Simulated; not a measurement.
# ThS2: the cost of one run

Computed with an electronic-structure code (DFT PBE, scalar-relativistic, plane waves, PAW, unless a step's input says otherwise).

## Step 1: The starting structure

Symmetry: Fm-3m, No. 225, cubic system. The conventional cell has a = 6.676 Å, b = 6.676 Å, c = 6.676 Å, α = 90.00°, β = 90.00°, γ = 90.00°. Th (site symmetry m-3m) is surrounded by 8 S at 2.89 Å. Around S (site symmetry -43m) lie 4 Th at 2.89 Å.

Coordinates:

```xyz
3
Lattice="0.0000 3.3378 3.3378 3.3378 0.0000 3.3378 3.3378 3.3378 0.0000" Properties=species:S:1:pos:R:3 pbc="T T T"
Th    0.0000    0.0000    0.0000
S     1.6689    1.6689    1.6689
S     5.0067    5.0067    5.0067
```

It is the result of an earlier relaxation at this level (volume 24.79 Å³/atom; gap on the mesh: 2.60 eV).

## Step 2: Band edges and mean potential of the bulk

input.yaml

```yaml
crystal:
  lattice:
    - [0.0, 3.3378320318, 3.3378320318]
    - [3.3378320318, 0.0, 3.3378320318]
    - [3.3378320318, 3.3378320318, 0.0]
  atoms:
    - { symbol: Th, position: [0.0, 0.0, 0.0] }
    - { symbol: S, position: [0.25, 0.25, 0.25] }
    - { symbol: S, position: [0.75, 0.75, 0.75] }
basis:
  ecutwfc: 420
kpoints:
  mp_grid: { grid: [6, 6, 6] }
  band_path: { path: [VBM, CBM], npoints: 2 }
hamiltonian:
  xc: pbe
scf:
  occupations: { method: gaussian, width: 0.02 }
output:
  forces: true
  stress: true
  eigenvalues: true
```

Launch:

```
$ dft run input.yaml --threads 2 --pin off --max-ram 5632MiB --backend cpu --events-out ev --progress --plain --runs-dir out
```

What time and memory should one allow on 2 threads of Arm Neoverse V2, shared host?

About 2.8 s, with a peak of 0.33 GiB.
